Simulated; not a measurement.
# C₃H₇B, SMILES BC1CC1: a rigid torsion scan

With the Python package of the program (0.2.0).

Notebook, run cell by cell (the value of a cell's last expression is shown):

**Cell 1**
```python
from dataclasses import dataclass

import dft as az
from ase import Atoms
```

**Cell 2**
```python
@dataclass
class RunConfig:
    basis: str = 'def2-SVP'
    xc: str = 'r2scan0'
    fmax: float = 0.02
```

**Cell 3**
```python
cfg = RunConfig()

atoms = Atoms(['B', 'C', 'C', 'C', 'H', 'H', 'H', 'H', 'H', 'H', 'H'], positions=[
    (-1.0796, 1.0571, -0.4274),
    (0.2754, 0.5544, 0.0746),
    (0.1746, -0.7145, 0.8906),
    (0.784, -0.7603, -0.5312),
    (-1.2999, 1.2871, -1.6093),
    (-1.9782, 1.385, 0.335),
    (1.1338, 1.2506, 0.3437),
    (-0.7602, -1.1524, 1.0351),
    (1.0152, -0.8023, 1.706),
    (1.8114, -0.9053, -0.5863),
    (-0.0111, -1.2564, -1.2103),
])

# start the scan from a relaxed geometry
first = (
    az.Crystal.molecule_from_ase(atoms).calculation()
    .basis(gaussian=cfg.basis)
    .functional(cfg.xc)
    .relax(force_tolerance=cfg.fmax, max_steps=80)  # relax until the tolerances are met
)
atoms.positions = first.run(threads=1).report['positions_ang']
```

**Cell 4**
```python
start = atoms.get_dihedral(2, 1, 0, 4)
energies = {}
for turn in range(0, 360, 40):
    turned = atoms.copy()
    turned.set_dihedral(2, 1, 0, 4, start + turn, indices=[0, 4, 5])
    calc = (
        az.Crystal.molecule_from_ase(turned).calculation()
        .basis(gaussian=cfg.basis)  # atom-centred Gaussian functions
        .functional(cfg.xc)
    )
    energies[round((start + turn) % 360)] = calc.run(threads=1).report['free_energy_ev']
floor = min(energies.values())
print('dihedral C2-C1-B0-H4 (deg)   E - E(min) (kJ/mol)')
for angle, e in sorted(energies.items()):
    print(f'{angle:8d} {96.485332 * (e - floor):14.3f}  ' + '#' * int(30 * (e - floor) / max(max(energies.values()) - floor, 1e-9)))
```
Output:
```text
dihedral C2-C1-B0-H4 (deg)   E - E(min) (kJ/mol)
       7         18.113  ############
      47         43.157  #############################
      87         33.105  #######################
     127          6.061  ####
     167          5.976  ####
     207         33.056  ######################
     247         43.179  ##############################
     287         18.210  ############
     327          0.000
```

The scan is rigid and the energies are electronic, in a modest basis. With rigid groups the curve can differ much from the relaxed path, the start wasn't checked as a minimum of this torsion, and equivalent turns needn't return to the same energy. It ran for 2.1 min on 1 thread of Arm Neoverse V1 (shared host), peak memory 0.26 GiB.

(A comment or docstring line of the script was reworded after the run, the code is as it ran.)
